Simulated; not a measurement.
Born–Oppenheimer molecular dynamics of a periodic cell of 31 atoms, In8Cu7O16 (host InCuO2, host structure P6_3/mmc, one Cu atom removed), cell charge -1. It goes on from the last frame of an earlier run, with new velocities.

These are results of an electronic-structure code, DFT PBE, scalar-relativistic, plane waves, PAW, not measurements. Settings: cutoff 420 eV, k mesh 1x2x1, fermi-dirac smearing 0.05 eV, no spin polarisation.

| Property | Result |
| --- | --- |
| ensemble | NVT, Langevin thermostat |
| time step | 1 fs |
| steps asked | 280 |
| set temperature | 2400 K |
| friction | 0.05 /fs |
| seed | 771216 |

Frames 5 fs apart, positions in Å, forces in eV/Å.

Velocities at 180.0 fs (Å/ps):

```
In -4.15 -4.62 3.45
In 0.94 2.95 1.21
Cu 7.35 -6.23 3.57
O -2.14 18.13 12.29
O 1.88 -5.81 -6.84
O 3.23 -1.61 12.89
O -19.02 -7.56 -5.34
In 2.13 6.29 3.06
In 8.25 6.31 -3.46
Cu -1.96 -5.51 -0.03
Cu 3.45 -1.32 9.30
O 5.28 25.97 -28.46
O 11.00 -8.71 9.34
O -15.08 -15.23 3.23
O 4.14 -29.62 -23.33
In -0.26 2.44 6.60
In -2.76 1.72 -1.61
Cu -3.06 5.07 -3.09
Cu 0.48 2.07 -10.90
O 4.26 -11.63 -2.33
O 0.85 18.40 -1.59
O 4.51 -5.51 1.39
O -15.60 -21.60 -17.43
In -1.89 -3.70 2.44
In 2.61 -0.29 6.44
Cu 2.97 2.16 -5.33
Cu -3.74 -1.21 -0.83
O -16.55 -6.55 -9.62
O 4.46 -7.95 24.14
O -5.79 -1.83 -8.30
O -7.64 5.81 1.57
```

```xyz
31
Lattice="-3.4508 -5.9769 0.0000 5.1761 -2.9884 0.0000 0.0000 0.0000 11.7815" Properties=species:S:1:pos:R:3:forces:R:3 time_fs=180.0 energy_less_start_eV=5.548 T=2533
In -0.292 -5.425 0.292 1.81 -1.41 0.25
In 0.174 -5.733 5.842 2.94 1.08 0.55
Cu 0.528 -3.035 3.007 -0.48 -0.54 -1.12
O -0.369 -3.583 1.339 0.19 0.56 -0.09
O 1.967 -4.901 7.475 0.17 0.93 -1.48
O 0.125 -3.895 4.496 0.14 -0.32 2.71
O 1.628 -4.871 11.058 -0.38 0.17 -0.47
In -1.754 -2.622 0.152 -2.01 -0.11 -0.11
In -1.666 -2.965 6.499 0.55 2.42 -1.15
Cu 3.034 -3.748 3.164 0.10 0.12 -1.30
Cu -1.078 -1.544 9.225 0.03 -0.26 -1.51
O 2.946 -3.354 1.177 1.35 -1.32 0.69
O 0.023 -2.177 7.644 -0.54 0.17 -1.12
O 3.583 -4.067 4.916 1.14 0.16 0.45
O 0.414 -1.585 10.330 -1.36 0.52 0.71
In 1.712 -2.813 -0.658 1.07 -0.35 1.55
In 2.185 -2.905 5.974 -0.61 -0.93 2.12
Cu 2.142 -1.321 2.826 0.45 0.76 0.08
Cu 4.265 -2.054 8.686 -0.25 0.77 -1.14
O 1.773 -0.906 1.031 -0.42 0.13 0.11
O 3.870 -1.543 7.022 -0.47 -0.87 -1.27
O 2.362 -1.058 4.914 -1.68 -0.80 -1.99
O 3.667 -2.534 10.275 -1.95 -0.29 -0.77
In -0.265 0.081 -0.051 3.22 -1.10 1.83
In 0.516 -0.156 5.402 -2.21 1.66 0.51
Cu 1.723 -6.754 2.526 0.08 -0.28 0.73
Cu -1.578 -5.315 8.674 0.11 -0.39 5.26
O 1.676 -7.020 0.657 0.02 1.53 1.77
O -1.795 -4.853 7.100 -0.03 -1.89 -4.68
O 1.927 -6.698 4.394 -0.42 -0.76 0.25
O -1.621 -5.139 10.605 -0.56 0.67 -1.38
31
Lattice="-3.4508 -5.9769 0.0000 5.1761 -2.9884 0.0000 0.0000 0.0000 11.7815" Properties=species:S:1:pos:R:3:forces:R:3 time_fs=185.0 energy_less_start_eV=6.365 T=1916
In -0.304 -5.437 0.314 1.57 -0.73 -0.13
In 0.168 -5.720 5.847 3.01 1.61 0.28
Cu 0.547 -3.067 3.006 -0.48 -0.62 -0.46
O -0.387 -3.521 1.424 -0.15 -0.04 -0.80
O 1.982 -4.928 7.476 0.32 1.05 -1.33
O 0.153 -3.913 4.538 0.24 0.08 2.38
O 1.524 -4.889 10.987 0.19 0.31 0.23
In -1.756 -2.587 0.161 -2.38 -0.24 -0.39
In -1.637 -2.939 6.496 0.51 1.15 -0.66
Cu 3.042 -3.761 3.171 -0.09 0.20 -1.48
Cu -1.071 -1.562 9.275 -0.58 -0.15 -1.88
O 2.963 -3.229 1.067 1.42 -1.97 1.41
O 0.086 -2.208 7.682 -0.77 0.18 -1.45
O 3.525 -4.143 4.910 1.25 0.47 0.69
O 0.428 -1.713 10.255 -1.49 1.48 0.83
In 1.712 -2.800 -0.626 1.17 -1.20 1.59
In 2.170 -2.897 5.969 -0.58 -0.93 1.93
Cu 2.121 -1.305 2.819 0.49 0.71 0.12
Cu 4.271 -2.054 8.638 -0.39 0.83 -1.07
O 1.762 -0.925 1.000 -0.69 0.37 0.24
O 3.898 -1.438 6.970 -0.33 -1.91 -0.21
O 2.388 -1.041 4.891 -1.98 -1.11 -2.20
O 3.576 -2.597 10.192 0.01 -0.69 -0.10
In -0.253 0.071 -0.040 2.23 -0.65 0.09
In 0.530 -0.163 5.431 -2.13 1.64 0.47
Cu 1.745 -6.735 2.496 -0.03 -0.28 1.25
Cu -1.572 -5.306 8.686 0.35 -0.99 7.92
O 1.605 -7.019 0.666 0.28 1.63 1.37
O -1.770 -4.914 7.167 -0.35 0.07 -7.91
O 1.887 -6.700 4.382 -0.23 -0.78 -0.05
O -1.664 -5.126 10.599 -0.40 0.49 -0.68
31
Lattice="-3.4508 -5.9769 0.0000 5.1761 -2.9884 0.0000 0.0000 0.0000 11.7815" Properties=species:S:1:pos:R:3:forces:R:3 time_fs=190.0 energy_less_start_eV=6.233 T=2212
In -0.310 -5.458 0.338 1.51 -0.05 -0.71
In 0.161 -5.714 5.852 2.47 2.51 -0.76
Cu 0.544 -3.097 2.980 0.10 -0.39 0.56
O -0.386 -3.491 1.526 -1.06 -0.39 -2.27
O 2.007 -4.918 7.537 0.53 0.98 -1.23
O 0.228 -3.871 4.565 0.34 0.04 2.55
O 1.477 -4.894 10.912 0.19 0.39 0.80
In -1.778 -2.552 0.169 -2.04 -0.47 -0.27
In -1.632 -2.914 6.497 0.19 0.49 -0.50
Cu 3.050 -3.785 3.182 -0.18 0.29 -1.60
Cu -1.075 -1.608 9.305 -1.17 0.05 -2.03
O 3.005 -3.126 1.047 1.18 -2.19 1.45
O 0.074 -2.212 7.657 -0.52 0.22 -1.46
O 3.477 -4.224 4.895 1.19 0.92 1.14
O 0.423 -1.809 10.216 -1.50 1.85 0.63
In 1.698 -2.794 -0.591 1.39 -1.61 1.77
In 2.147 -2.889 5.994 -0.41 -1.01 1.47
Cu 2.087 -1.277 2.828 0.49 0.67 0.06
Cu 4.263 -2.059 8.620 -0.47 1.05 -1.62
O 1.732 -0.876 0.996 -0.98 0.15 0.31
O 3.920 -1.364 6.876 0.00 -3.57 1.56
O 2.398 -1.047 4.804 -1.86 -0.95 -1.77
O 3.478 -2.621 10.130 1.18 -0.76 0.34
In -0.223 0.073 -0.031 1.53 0.26 -0.52
In 0.550 -0.161 5.446 -2.11 1.50 0.39
Cu 1.768 -6.716 2.496 0.04 -0.08 2.37
Cu -1.563 -5.307 8.737 -0.23 -0.11 3.77
O 1.556 -6.957 0.742 0.30 0.75 -0.12
O -1.763 -5.001 7.103 0.25 -0.08 -4.60
O 1.890 -6.673 4.390 -0.16 -0.90 -0.27
O -1.721 -5.131 10.567 -0.17 0.43 0.55
31
Lattice="-3.4508 -5.9769 0.0000 5.1761 -2.9884 0.0000 0.0000 0.0000 11.7815" Properties=species:S:1:pos:R:3:forces:R:3 time_fs=195.0 energy_less_start_eV=5.903 T=2354
In -0.327 -5.470 0.354 1.48 0.23 -1.07
In 0.141 -5.707 5.859 1.90 3.49 -1.82
Cu 0.529 -3.106 2.945 0.11 -0.55 1.16
O -0.430 -3.478 1.509 -0.90 -0.53 -2.13
O 2.073 -4.881 7.512 0.10 1.04 -0.76
O 0.308 -3.797 4.640 0.39 0.05 2.01
O 1.425 -4.885 10.876 0.20 0.47 1.15
In -1.807 -2.538 0.161 -2.03 -0.46 -0.45
In -1.621 -2.888 6.498 0.33 -0.17 -0.90
Cu 3.047 -3.836 3.182 -0.18 0.45 -1.75
Cu -1.078 -1.666 9.330 -1.79 0.26 -2.07
O 3.074 -3.057 1.068 0.75 -2.30 1.23
O 0.079 -2.194 7.566 -0.04 0.31 -1.30
O 3.441 -4.251 4.885 1.25 1.06 1.36
O 0.431 -1.866 10.150 -0.55 1.52 0.87
In 1.694 -2.780 -0.538 1.03 -1.44 1.56
In 2.142 -2.883 6.017 -0.60 -1.01 1.17
Cu 2.058 -1.229 2.831 0.38 0.44 0.02
Cu 4.261 -2.039 8.623 -0.46 0.99 -1.79
O 1.705 -0.882 1.003 -1.02 0.28 0.00
O 3.927 -1.330 6.794 0.38 -4.92 2.73
O 2.368 -1.067 4.726 -1.52 -0.45 -1.04
O 3.393 -2.675 10.061 1.63 -0.70 0.55
In -0.208 0.068 -0.017 1.19 0.75 -0.77
In 0.545 -0.128 5.440 -2.08 1.30 0.20
Cu 1.801 -6.700 2.522 0.10 -0.08 2.57
Cu -1.560 -5.328 8.795 -0.42 0.09 -0.37
O 1.574 -6.902 0.786 0.23 0.26 -0.85
O -1.734 -5.083 7.034 0.52 0.17 -2.09
O 1.925 -6.698 4.390 -0.13 -0.99 -0.14
O -1.753 -5.107 10.502 -0.24 0.43 2.72
31
Lattice="-3.4508 -5.9769 0.0000 5.1761 -2.9884 0.0000 0.0000 0.0000 11.7815" Properties=species:S:1:pos:R:3:forces:R:3 time_fs=200.0 energy_less_start_eV=5.202 T=2098
In -0.344 -5.482 0.356 1.53 0.44 -1.18
In 0.133 -5.697 5.857 1.85 2.61 -1.98
Cu 0.532 -3.102 2.902 0.02 -0.69 1.56
O -0.417 -3.501 1.451 -0.87 -0.30 -1.91
O 2.184 -4.839 7.513 -0.61 1.19 -0.06
O 0.401 -3.773 4.698 0.25 0.01 1.27
O 1.362 -4.868 10.859 0.26 0.59 1.25
In -1.845 -2.510 0.116 -1.83 -0.89 -0.28
In -1.616 -2.869 6.496 0.87 -0.85 -1.41
Cu 3.023 -3.861 3.176 -0.04 0.41 -1.54
Cu -1.094 -1.721 9.360 -2.24 0.36 -2.14
O 3.140 -3.083 1.081 0.27 -2.27 1.13
O 0.101 -2.211 7.487 0.39 0.35 -1.17
O 3.422 -4.242 4.899 1.32 1.04 1.01
O 0.452 -1.858 10.073 0.69 1.02 1.42
In 1.687 -2.766 -0.481 0.39 -1.07 0.75
In 2.147 -2.883 6.031 -0.84 -0.88 1.14
Cu 2.054 -1.171 2.842 0.09 0.13 -0.67
Cu 4.275 -2.018 8.624 -0.62 0.67 -1.31
O 1.698 -0.915 0.993 -0.91 0.30 0.03
O 3.950 -1.346 6.786 0.41 -4.24 2.14
O 2.307 -1.105 4.658 -0.82 0.16 0.15
O 3.345 -2.771 10.004 1.67 -0.44 0.53
In -0.202 0.055 -0.002 1.30 0.93 -1.06
In 0.535 -0.095 5.426 -2.12 1.18 0.09
Cu 1.831 -6.718 2.539 0.04 -0.18 1.38
Cu -1.553 -5.337 8.839 -0.38 0.00 -1.85
O 1.600 -6.892 0.755 0.18 0.33 -0.05
O -1.651 -5.206 6.985 0.16 0.71 -0.81
O 1.978 -6.756 4.369 -0.12 -1.04 0.36
O -1.791 -5.035 10.505 -0.29 0.42 3.23
31
Lattice="-3.4508 -5.9769 0.0000 5.1761 -2.9884 0.0000 0.0000 0.0000 11.7815" Properties=species:S:1:pos:R:3:forces:R:3 time_fs=205.0 energy_less_start_eV=4.502 T=1957
In -0.374 -5.495 0.356 1.44 0.33 -0.83
In 0.151 -5.689 5.857 1.86 1.39 -1.74
Cu 0.539 -3.106 2.871 0.32 -0.57 2.05
O -0.396 -3.543 1.454 -1.30 -0.20 -2.20
O 2.244 -4.790 7.528 -1.04 1.24 0.40
O 0.491 -3.783 4.726 -0.11 -0.18 0.82
O 1.285 -4.797 10.885 0.43 0.14 1.09
In -1.881 -2.492 0.080 -1.65 -1.25 -0.01
In -1.636 -2.856 6.506 1.38 -1.14 -1.68
Cu 2.993 -3.867 3.179 0.13 0.39 -1.38
Cu -1.119 -1.754 9.373 -1.14 0.33 -1.74
O 3.194 -3.160 1.093 -0.27 -2.07 0.96
O 0.117 -2.209 7.450 0.37 0.20 -1.19
O 3.390 -4.131 4.944 1.80 0.18 0.39
O 0.503 -1.821 10.059 -0.30 1.23 0.77
In 1.671 -2.755 -0.449 0.77 -1.01 0.64
In 2.129 -2.893 6.042 -1.24 -0.27 1.58
Cu 2.060 -1.121 2.856 -0.32 -0.20 -1.59
Cu 4.285 -2.010 8.639 -0.54 0.62 -1.34
O 1.629 -0.967 0.992 -0.27 0.55 0.16
O 3.995 -1.367 6.825 0.30 -3.11 1.27
O 2.226 -1.175 4.621 -0.21 0.78 1.23
O 3.365 -2.849 9.952 1.10 -0.41 1.13
In -0.198 0.037 0.013 1.50 0.95 -1.29
In 0.521 -0.073 5.421 -2.09 1.19 0.06
Cu 1.864 -6.720 2.545 -0.01 -0.40 0.66
Cu -1.534 -5.348 8.875 -0.51 0.12 -1.14
O 1.610 -6.901 0.709 0.01 0.67 0.74
O -1.594 -5.317 6.961 -0.23 1.09 0.05
O 2.038 -6.880 4.378 -0.02 -0.79 0.52
O -1.821 -4.981 10.588 -0.16 0.19 1.63
31
Lattice="-3.4508 -5.9769 0.0000 5.1761 -2.9884 0.0000 0.0000 0.0000 11.7815" Properties=species:S:1:pos:R:3:forces:R:3 time_fs=210.0 energy_less_start_eV=4.737 T=1840
In -0.403 -5.484 0.347 1.45 0.18 -0.39
In 0.161 -5.670 5.865 1.59 0.53 -1.18
Cu 0.539 -3.104 2.857 0.71 -0.41 2.55
O -0.404 -3.584 1.494 -1.70 -0.21 -2.51
O 2.254 -4.762 7.518 -1.44 1.43 0.78
O 0.570 -3.861 4.780 -0.56 -0.08 0.27
O 1.252 -4.725 10.952 0.42 -0.57 0.74
In -1.913 -2.471 0.065 -1.53 -1.61 0.14
In -1.663 -2.841 6.528 2.22 -1.44 -1.86
Cu 2.962 -3.877 3.166 0.14 0.44 -1.64
Cu -1.142 -1.769 9.368 -0.22 0.27 -1.36
O 3.203 -3.247 1.099 -0.43 -1.83 0.88
O 0.168 -2.209 7.451 -0.16 -0.07 -1.52
O 3.343 -4.026 4.924 2.56 -0.69 0.39
O 0.550 -1.785 10.026 -0.69 1.06 0.69
In 1.669 -2.752 -0.420 0.64 -0.28 0.20
In 2.108 -2.909 6.061 -1.62 0.40 2.11
Cu 2.062 -1.097 2.867 -0.52 -0.37 -2.06
Cu 4.296 -2.024 8.644 -0.23 0.87 -1.79
O 1.587 -0.994 0.981 0.14 0.62 0.42
O 4.044 -1.383 6.830 0.27 -2.45 0.87
O 2.154 -1.247 4.612 -0.10 1.17 1.55
O 3.376 -2.918 9.857 0.36 -0.52 1.97
In -0.200 0.024 0.041 1.62 0.85 -1.44
In 0.496 -0.058 5.402 -1.88 1.15 0.22
Cu 1.877 -6.702 2.558 -0.03 -0.62 0.38
Cu -1.516 -5.340 8.882 -0.82 0.26 0.17
O 1.598 -6.926 0.683 -0.26 1.16 1.33
O -1.589 -5.427 6.982 -0.24 1.24 0.03
O 2.082 -6.973 4.403 0.10 -0.45 0.29
O -1.879 -4.921 10.697 0.23 -0.05 -0.23
```

Of the whole run (280 fs, mean temperature of the second half 2375 K): A run of 0.28 ps of so small a system gives no equilibrium averages. Limits of this set-up: coarse k mesh, charged cell in a uniform background, uncorrected.

The run took 34 min on 2 threads of Arm Neoverse V2 (shared host), peak memory 1.3 GiB.
